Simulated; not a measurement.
# C2H6BIS: rigid torsion scan from a Python script

The task is a rigid torsion scan, for C2H6BIS. SMILES: CSB(C)I.

All numbers are computed with an electronic-structure code through its Python package. Level of theory: B3LYP/def2-SVP.

### Step 1. The structure

Bond lengths: C1–S2 1.783 Å, S2–B3 1.888 Å, B3–C4 1.621 Å, B3–I5 2.199 Å, C1–H6 1.143 Å, C1–H7 1.065 Å, C1–H8 1.157 Å, C4–H9 1.046 Å, C4–H10 1.174 Å, C4–H11 1.062 Å. Angles (14 of 16 angles, heavy atoms first): C1–S2–B3 92.8°, S2–B3–C4 119.7°, S2–B3–I5 120.8°, C4–B3–I5 119.3°, S2–C1–H6 109.2°, S2–C1–H7 113.4°, S2–C1–H8 107.8°, B3–C4–H9 109.3°, B3–C4–H10 104.0°, B3–C4–H11 111.8°, H6–C1–H7 111.0°, H6–C1–H8 104.1°, H7–C1–H8 111.0°, H9–C4–H10 108.3°.

No structure file is read: the coordinates are typed or built in the script.

### Step 2. The code

The input, c2h6bis_torsion.py:

```python
# -*- coding: utf-8 -*-
"""Energy of C2H6BIS as one group turns about a bond."""

from dataclasses import dataclass

import dft as az
from ase import Atoms


@dataclass(frozen=True)
class Settings:
    basis: str = "def2-SVP"
    functional: str = "b3lyp"
    fmax: float = 0.02


opts = Settings()

atoms = Atoms(["C", "S", "B", "C", "I", "H", "H", "H", "H", "H", "H"], positions=[
    (-1.5355, 0.4839, 0.9608),
    (0.1205, 1.095, 1.2139),
    (0.7156, 0.4478, -0.4565),
    (1.4147, -1.0119, -0.5484),
    (0.6714, 1.7322, -2.2403),
    (-2.198, 0.825, 1.8279),
    (-1.582, -0.5731, 0.8387),
    (-1.9758, 1.0284, 0.0396),
    (1.6663, -1.2122, -1.544),
    (0.5653, -1.7554, -0.2261),
    (2.2029, -1.1166, 0.155),
])

# start the scan from a relaxed geometry
first = (
    az.Crystal.molecule_from_ase(atoms).calculation()
    .basis(gaussian=opts.basis)
    .functional(opts.functional)
    .relax(force_tolerance=opts.fmax, max_steps=80)
)
atoms.positions = first.run().report["positions_ang"]

start = atoms.get_dihedral(3, 2, 1, 0)
energies = {}
for turn in range(0, 360, 40):
    turned = atoms.copy()
    turned.set_dihedral(3, 2, 1, 0, start + turn, indices=[0, 1, 5, 6, 7])
    job = (
        az.Crystal.molecule_from_ase(turned).calculation()
        .basis(gaussian=opts.basis)
        .functional(opts.functional)
    )
    energies[round((start + turn) % 360)] = job.run().report["free_energy_ev"]
floor = min(energies.values())
print("dihedral C3-B2-S1-C0 (deg)   E - E(min) (kJ/mol)")
for angle, e in sorted(energies.items()):
    print(f"{angle:8d} {96.485332 * (e - floor):14.3f}  " + "#" * int(30 * (e - floor) / max(max(energies.values()) - floor, 1e-9)))
```

### Step 3. The input behind the calls

The engine receives this input (first run):

```yaml
crystal:
  periodic: [false, false, false]
  atoms:
    - { symbol: C, position_ang: [-1.5355, 0.4839, 0.9608] }
    - { symbol: S, position_ang: [0.1205, 1.095, 1.2139] }
    - { symbol: B, position_ang: [0.7156, 0.4478, -0.4565] }
    - { symbol: C, position_ang: [1.4147, -1.0119, -0.5484] }
    - { symbol: I, position_ang: [0.6714, 1.7322, -2.2403] }
    - { symbol: H, position_ang: [-2.198, 0.825, 1.8279] }
    - { symbol: H, position_ang: [-1.582, -0.5731, 0.8387] }
    - { symbol: H, position_ang: [-1.9758, 1.0284, 0.0396] }
    - { symbol: H, position_ang: [1.6663, -1.2122, -1.544] }
    - { symbol: H, position_ang: [0.5653, -1.7554, -0.2261] }
    - { symbol: H, position_ang: [2.2029, -1.1166, 0.155] }
basis:
  gaussian:
    orbitals: def2-SVP
hamiltonian:
  xc: b3lyp
relax:
  f_tol: 0.02
  max_steps: 80
```

### Step 4. Launch

Launch:

```sh
> python c2h6bis_torsion.py
```

Output:

```text
dihedral C3-B2-S1-C0 (deg)   E - E(min) (kJ/mol)
      20         23.842  ########
      60         65.630  ########################
     100         81.235  #############################
     140         28.792  ##########
     180          0.000
     220         29.044  ##########
     260         81.422  ##############################
     300         65.410  ########################
     340         23.542  ########
```

It took 3.1 min on 1 thread of Arm Neoverse V2, shared host; peak memory 0.38 GiB.

### Step 5. Path of the relaxation of run 0

Relaxation path:

| step | energy from step 1 (eV) | largest force component (eV/Å) |
| --- | --- | --- |
| 1 | 0.0000 | 4.0164 |
| 2 | -0.3636 | 1.1159 |
| 3 | -0.4507 | 0.3839 |
| 4 | -0.4950 | 0.4248 |
| 5 | -0.5849 | 0.6787 |
| 6 | -0.7096 | 0.8745 |
| 7 | -0.8561 | 0.8553 |
| 8 | -0.9807 | 0.5939 |
| 9 | -1.0569 | 0.6159 |
| 10 | -1.1029 | 0.3052 |
| 11 | -1.1336 | 0.1928 |
| 12 | -1.1494 | 0.2783 |
| 13 | -1.1613 | 0.1515 |
| 14 | -1.1657 | 0.1195 |
| 15 | -1.1679 | 0.0125 |
| 16 | -1.1679 | 0.0729 |
| 17 | -1.1682 | 0.0114 |

Step 1 is the start.

Before: Bond lengths: C1–S2 1.783 Å, S2–B3 1.888 Å, B3–C4 1.621 Å, B3–I5 2.199 Å, C1–H6 1.143 Å, C1–H7 1.065 Å, C1–H8 1.157 Å, C4–H9 1.046 Å, C4–H10 1.174 Å, C4–H11 1.062 Å. Angles (14 of 16 angles, heavy atoms first): C1–S2–B3 92.8°, S2–B3–C4 119.7°, S2–B3–I5 120.8°, C4–B3–I5 119.3°, S2–C1–H6 109.2°, S2–C1–H7 113.4°, S2–C1–H8 107.8°, B3–C4–H9 109.3°, B3–C4–H10 104.0°, B3–C4–H11 111.8°, H6–C1–H7 111.0°, H6–C1–H8 104.1°, H7–C1–H8 111.0°, H9–C4–H10 108.3°.

After: Bond lengths: C1–S2 1.829 Å, S2–B3 1.784 Å, B3–C4 1.570 Å, B3–I5 2.179 Å, C1–H6 1.098 Å, C1–H7 1.098 Å, C1–H8 1.098 Å, C4–H9 1.104 Å, C4–H10 1.104 Å, C4–H11 1.102 Å. Angles (14 of 16 angles, heavy atoms first): C1–S2–B3 108.4°, S2–B3–C4 118.8°, S2–B3–I5 122.7°, C4–B3–I5 118.5°, S2–C1–H6 106.4°, S2–C1–H7 110.7°, S2–C1–H8 110.6°, B3–C4–H9 110.4°, B3–C4–H10 110.2°, B3–C4–H11 113.2°, H6–C1–H7 109.7°, H6–C1–H8 109.7°, H7–C1–H8 109.6°, H9–C4–H10 106.1°.

Run 0 is this relaxation; the runs after it count from 1.

### Step 6. The runs side by side

From the records of these 9 runs:

| run | turn (°) | energy from run 1 (eV) | SCF cycles | CPU time (s) |
| --- | --- | --- | --- | --- |
| 1 | 0 | 0.0000 | 17 | 5.3 |
| 2 | 40 | 0.3010 | 18 | 5.3 |
| 3 | 80 | 0.8439 | 18 | 5.3 |
| 4 | 120 | 0.6779 | 18 | 5.3 |
| 5 | 160 | 0.2440 | 17 | 5.3 |
| 6 | 200 | 0.2471 | 17 | 5.3 |
| 7 | 240 | 0.6802 | 18 | 5.3 |
| 8 | 280 | 0.8419 | 18 | 5.3 |
| 9 | 320 | 0.2984 | 18 | 5.3 |

### Step 7. Results

```
              quantity     value
         runs compared         9
       range of energy  0.844 eV
lowest point, turn (°)         0
```

The lowest point lies at a turn of 0°, the highest 0.844 eV (81.4 kJ/mol) above it at 80°. The grid can miss the true lowest and highest points, and the rest of the molecule is held rigid. Run 0: The relaxation took 16 moves; the largest shift is 1.834 Å, of atom 5 (I). So large a move can change the bonding: the results belong to the relaxed structure. Caveats:
- The scan is rigid and the energies are electronic, in a modest basis. With rigid groups the curve can differ much from the relaxed path, the start wasn't checked as a minimum of this torsion, and equivalent turns needn't return to the same energy.
- def2 sets replace the cores of elements past krypton by effective core potentials.
- b3lyp holds the VWN-RPA fit, as in Gaussian; the form of ORCA and Turbomole is b3lyp5.
